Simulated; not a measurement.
**I- + IBr (I2Br−): an exchange reaction of three atoms**

Aim: map the energy of I- + IBr (the system I + BrI), charge −1 over two coordinates, and find its wells, ridges and stiffness.

Computed with an electronic-structure code. Level: RHF/def2-SVPD.

### Step 1. The part I− alone

Input file input.yaml:

```yaml
crystal:
  periodic: [false, false, false]
  atoms:
    - { symbol: I, position_ang: [0.0, 0.0, 0.0] }
total_charge: -1
basis:
  gaussian: { orbitals: def2-SVPD }
hamiltonian:
  xc: hf
```

On the command line:

```sh
> dft run input.yaml --threads 1 --pin off --max-ram 2560MiB --backend cpu --events-out ev --progress --plain --runs-dir out
```

Log:

```text
Warning: RAYON_NUM_THREADS=1 ignored (pool sized by the plan → 1); use --threads N
Engine: dft, aarch64-unknown-linux-gnu
Functional definition: HF
  exchange = exact_x
  correlation = 0
190 factors; integrals over basis functions are off by at most 1.6e-4 eV
mean field evaluation 1: about -8074.5370 eV, gradient 8.6e0 eV
mean field evaluation 2: about -8074.5393 eV, gradient 8.5e0 eV
mean field evaluation 4: about -8074.6685 eV, gradient 1.3e-1 eV
mean field evaluation 8: about -8074.6691 eV, gradient 3.3e-4 eV
mean field -8074.66907631 eV, -296.7386153470 hartree, gradient 5.0e-6 eV, S^2 0.000000; 0 other end points of the search recorded, 0 dependent functions left out
reference -8074.66907631 eV, -296.7386153470 hartree; 13, 13 occupied and 22, 22 virtual orbitals, 190 factors
Total energy: -8074.66907631 eV, -296.7386153470 hartree
```

Wall time 0.09 s (1 thread of Arm Neoverse V2, shared host); peak memory 0.056 GiB.

### Step 2. Reference: IBr by itself

Input file input.yaml:

```yaml
crystal:
  periodic: [false, false, false]
  atoms:
    - { symbol: I, position_ang: [0.0, 0.0, 0.0] }
    - { symbol: Br, position_ang: [2.59, 0.0, 0.0] }
basis:
  gaussian: { orbitals: def2-SVPD }
hamiltonian:
  xc: hf
output:
  forces: true
relax:
  f_tol: 0.003
  max_steps: 120
```

On the command line:

```sh
> dft run input.yaml --threads 1 --pin off --max-ram 2560MiB --backend cpu --events-out ev --progress --plain --runs-dir out
```

Log, cut to the lines that bear on the results:

```text
Warning: RAYON_NUM_THREADS=1 ignored (pool sized by the plan → 1); use --threads N
[...]
Functional definition: HF
[...]
914 factors; integrals over basis functions are off by at most 3.3e-4 eV
[...]
mean field -78062.78148747 eV, -2868.7543068109 hartree, gradient 1.5e-5 eV, S^2 0.000000; 0 other end points of the search recorded, 0 dependent functions left out
[...]
reference -78062.78148747 eV, -2868.7543068109 hartree; 30, 30 occupied and 46, 46 virtual orbitals, 914 factors
relax step   1: F+E_penalty+E_count = -78062.78148747 eV  Δ(F+E_penalty+E_count) = +0.000e0 eV  max|allowed force component| = 1.165e0 eV/Å  Δτ_max = 0.0000 Å  (36 SCF iters, accepted)
[...]
relax step   4: F+E_penalty+E_count = -78062.84201344 eV  Δ(F+E_penalty+E_count) = -2.811e-4 eV  max|allowed force component| = 4.209e-3 eV/Å  Δτ_max = 0.0030 Å  (31 SCF iters, accepted)
[...]
relax step   5: F+E_penalty+E_count = -78062.84201404 eV  Δ(F+E_penalty+E_count) = -6.032e-7 eV  max|allowed force component| = 5.466e-5 eV/Å  Δτ_max = 0.0001 Å  (24 SCF iters, accepted)
914 factors; integrals over basis functions are off by at most 3.4e-4 eV
mean field -78062.84201404 eV, -2868.7565311212 hartree, gradient 3.4e-5 eV, S^2 0.000000; 1 other end points of the search recorded, 0 dependent functions left out
[...]
reference -78062.84201404 eV, -2868.7565311212 hartree; 30, 30 occupied and 46, 46 virtual orbitals, 914 factors
Total energy: -78062.84201404 eV, -2868.7565311212 hartree
Atom 0 at     0.048708    -0.000000     0.000000 Å, force    -0.000055    -0.000000    -0.000000 eV/Å
Atom 1 at     2.541292     0.000000    -0.000000 Å, force     0.000055     0.000000     0.000000 eV/Å
Dipole moment:    -0.192735     0.000000     0.000000 e Å
```

Run time: 10 s. Hardware: 1 thread of Arm Neoverse V2, shared host; peak memory 0.16 GiB.

Relaxation path:

```
step  energy from step 1 (eV)  largest force component (eV/Å)
   1                   0.0000                          1.1648
   2                  -0.0179                          1.2269
   3                  -0.0602                          0.0896
   4                  -0.0605                          0.0042
   5                  -0.0605                          0.0001
```

The bond:

```
  bond  before (Å)  after (Å)  change (Å)
I1–Br2       2.590      2.493      -0.097
```

### Step 3. Setting up the map

- distance I1–I2: 10 values from 2.224 to 4.224 Å
- distance I2–Br3: 10 values from 2.072 to 4.072 Å

Nothing else is relaxed (the angle I1–I2–Br3 is fixed at 160 degrees). Energies count from I with charge -1 far from the relaxed IBr (each part in its own basis). Points are written as (first, second).

Below, 3 of the grid's runs; all are launched alike.

### Step 4. Grid point (2.921 Å, 2.769 Å)

Input file input.yaml:

```yaml
crystal:
  periodic: [false, false, false]
  atoms:
    - { symbol: I, position_ang: [-2.921, 0.0, 0.0] }
    - { symbol: I, position_ang: [0.0, 0.0, 0.0] }
    - { symbol: Br, position_ang: [2.602009, 0.947054, 0.0] }
total_charge: -1
basis:
  gaussian: { orbitals: def2-SVPD }
hamiltonian:
  xc: hf
output:
  forces: true
```

On the command line:

```sh
> dft run input.yaml --threads 1 --pin off --max-ram 2560MiB --backend cpu --events-out ev --progress --plain --runs-dir out
```

Log, cut to the lines that bear on the results:

```text
Warning: RAYON_NUM_THREADS=1 ignored (pool sized by the plan → 1); use --threads N
[...]
Functional definition: HF
[...]
1277 factors; integrals over basis functions are off by at most 2.2e-4 eV
[...]
mean field -86138.36796463 eV, -3165.5266360172 hartree, gradient 1.8e-5 eV, S^2 0.000000; 0 other end points of the search recorded, 0 dependent functions left out
[...]
reference -86138.36796463 eV, -3165.5266360172 hartree; 43, 43 occupied and 68, 68 virtual orbitals, 1277 factors
Total energy: -86138.36796463 eV, -3165.5266360172 hartree
Atom 0 at    -2.921000     0.000000     0.000000 Å, force    -0.332142    -0.347971     0.000000 eV/Å
Atom 1 at     0.000000     0.000000     0.000000 Å, force    -0.057620     0.596740    -0.000000 eV/Å
Atom 2 at     2.602009     0.947054     0.000000 Å, force     0.389762    -0.248769     0.000000 eV/Å
Dipole moment:    -0.400539    -0.185062     0.000000 e Å
```

It took 4.2 s on 1 thread of Arm Neoverse V2, shared host; peak memory 0.28 GiB.

That is −83 kJ/mol from the zero.

### Step 5. Grid point (2.703 Å, 3.003 Å)

Input file input.yaml:

```yaml
crystal:
  periodic: [false, false, false]
  atoms:
    - { symbol: I, position_ang: [-2.703, 0.0, 0.0] }
    - { symbol: I, position_ang: [0.0, 0.0, 0.0] }
    - { symbol: Br, position_ang: [2.821897, 1.027086, 0.0] }
total_charge: -1
basis:
  gaussian: { orbitals: def2-SVPD }
hamiltonian:
  xc: hf
output:
  forces: true
```

On the command line:

```sh
> dft run input.yaml --threads 1 --pin off --max-ram 2560MiB --backend cpu --events-out ev --progress --plain --runs-dir out
```

Log, cut to the lines that bear on the results:

```text
Warning: RAYON_NUM_THREADS=1 ignored (pool sized by the plan → 1); use --threads N
[...]
Functional definition: HF
[...]
1277 factors; integrals over basis functions are off by at most 1.4e-4 eV
[...]
mean field -86138.24562195 eV, -3165.5221400069 hartree, gradient 3.0e-5 eV, S^2 0.000000; 0 other end points of the search recorded, 0 dependent functions left out
[...]
reference -86138.24562195 eV, -3165.5221400069 hartree; 43, 43 occupied and 68, 68 virtual orbitals, 1277 factors
Total energy: -86138.24562195 eV, -3165.5221400069 hartree
Atom 0 at    -2.703000     0.000000     0.000000 Å, force    -1.355852    -0.324027     0.000000 eV/Å
Atom 1 at     0.000000     0.000000     0.000000 Å, force     1.171092     0.567155    -0.000000 eV/Å
Atom 2 at     2.821897     1.027086     0.000000 Å, force     0.184760    -0.243128    -0.000000 eV/Å
Dipole moment:    -1.368188    -0.376995     0.000000 e Å
```

Wall time 4.1 s (1 thread of Arm Neoverse V2, shared host); peak memory 0.28 GiB.

On the map this point reads −71 kJ/mol.

### Step 6. The run at (2.507 Å, 2.355 Å)

Input file input.yaml:

```yaml
crystal:
  periodic: [false, false, false]
  atoms:
    - { symbol: I, position_ang: [-2.507, 0.0, 0.0] }
    - { symbol: I, position_ang: [0.0, 0.0, 0.0] }
    - { symbol: Br, position_ang: [2.212976, 0.805457, 0.0] }
total_charge: -1
basis:
  gaussian: { orbitals: def2-SVPD }
hamiltonian:
  xc: hf
output:
  forces: true
```

On the command line:

```sh
> dft run input.yaml --threads 1 --pin off --max-ram 2560MiB --backend cpu --events-out ev --progress --plain --runs-dir out
```

Log, cut to the lines that bear on the results:

```text
Warning: RAYON_NUM_THREADS=1 ignored (pool sized by the plan → 1); use --threads N
[...]
Functional definition: HF
[...]
1277 factors; integrals over basis functions are off by at most 2.2e-4 eV
[...]
mean field -86135.90558281 eV, -3165.4361451546 hartree, gradient 1.4e-5 eV, S^2 0.000000; 0 other end points of the search recorded, 0 dependent functions left out
[...]
reference -86135.90558281 eV, -3165.4361451546 hartree; 43, 43 occupied and 68, 68 virtual orbitals, 1277 factors
Total energy: -86135.90558281 eV, -3165.4361451546 hartree
Atom 0 at    -2.507000     0.000000     0.000000 Å, force    -7.143960    -0.655697    -0.000000 eV/Å
Atom 1 at     0.000000     0.000000     0.000000 Å, force     0.180995    -1.135799     0.000000 eV/Å
Atom 2 at     2.212976     0.805457     0.000000 Å, force     6.962965     1.791496     0.000000 eV/Å
Dipole moment:    -0.155361    -0.098475    -0.000000 e Å
```

It took 4.3 s on 1 thread of Arm Neoverse V2, shared host; peak memory 0.28 GiB.

Energy on the map's scale: 155 kJ/mol.

### Step 7. All points together

100 points were computed. Energies in kJ/mol, from I with charge -1 far from the relaxed IBr (each part in its own basis):

```csv
"distance I2–Br3 (Å) ↓, distance I1–I2 (Å) →",2.224,2.339,2.507,2.703,2.921,3.155,3.405,3.667,3.940,4.224
4.072,218,87,−9,−40,−23,18,67,116,158,193
3.788,214,82,−16,−49,−36,1,47,91,130,162
3.515,213,79,−22,−59,−51,−19,21,60,95,123
3.253,219,82,−24,−68,−67,−43,−10,23,52,77
3.003,237,95,−18,−71,−80,−66,−42,−17,7,26
2.769,277,128,4,−61,−83,−81,−67,−50,−34,−19
2.551,353,195,57,−24,−62,−74,−71,−63,−53,−43
2.355,480,310,155,56,1,−24,−32,−31,−26,−20
2.187,668,485,312,196,126,90,73,68,70,73
2.072,865,673,488,359,279,235,214,205,204,206
```

The largest force on an atom (eV/Å) at each point:

```csv
"distance I2–Br3 (Å) ↓, distance I1–I2 (Å) →",2.224,2.339,2.507,2.703,2.921,3.155,3.405,3.667,3.940,4.224
4.072,15.2,9.1,3.7,0.5,1.5,2.0,2.0,1.8,1.5,1.1
3.788,15.2,9.2,3.8,0.7,1.3,1.9,1.9,1.6,1.3,1.3
3.515,15.3,9.2,4.0,1.0,1.1,1.6,1.6,1.5,1.5,1.7
3.253,15.6,9.5,4.1,1.2,0.8,1.3,1.4,1.6,1.8,2.0
3.003,16.0,10.0,4.6,1.4,0.7,0.9,1.3,1.7,1.9,2.2
2.769,16.5,10.6,5.3,2.0,0.6,0.7,0.9,1.2,1.5,1.8
2.551,17.4,11.5,6.1,2.9,2.0,1.3,1.0,0.8,0.5,0.3
2.355,18.5,12.6,7.2,6.2,5.2,4.5,4.0,3.7,3.5,3.3
2.187,19.6,14.0,12.8,11.7,10.8,10.1,9.6,9.3,9.1,9.0
2.072,21.3,20.4,19.2,18.1,17.2,16.6,16.2,15.8,15.6,15.6
```

### Step 8. Outcome

```
                       quantity                                                                             value
                   lowest point                                                    (2.921 Å, 2.769 Å), −83 kJ/mol
         highest computed point                                   (2.224 Å, 2.072 Å), 948 kJ/mol above the lowest
largest force on an atom (eV/Å)  0.3 at (4.224 Å, 2.551 Å) to 21.3 at (2.224 Å, 2.072 Å); 0.6 at the lowest point
        time for the whole task                                                  9.6 min on 1 thread, shared host
```

In words: The lowest computed point is at (2.921 Å, 2.769 Å), −83 kJ/mol from I with charge -1 far from the relaxed IBr (each part in its own basis). It is the only kind of minimum in the scanned range. The highest computed point, (2.224 Å, 2.072 Å), lies 948 kJ/mol above the lowest. Round the minimum the valley is strongly tilted: raising distance I1–I2 shifts the best value of distance I2–Br3 downwards (coupling k₁₂/√(k₁₁k₂₂) about 0.7). 
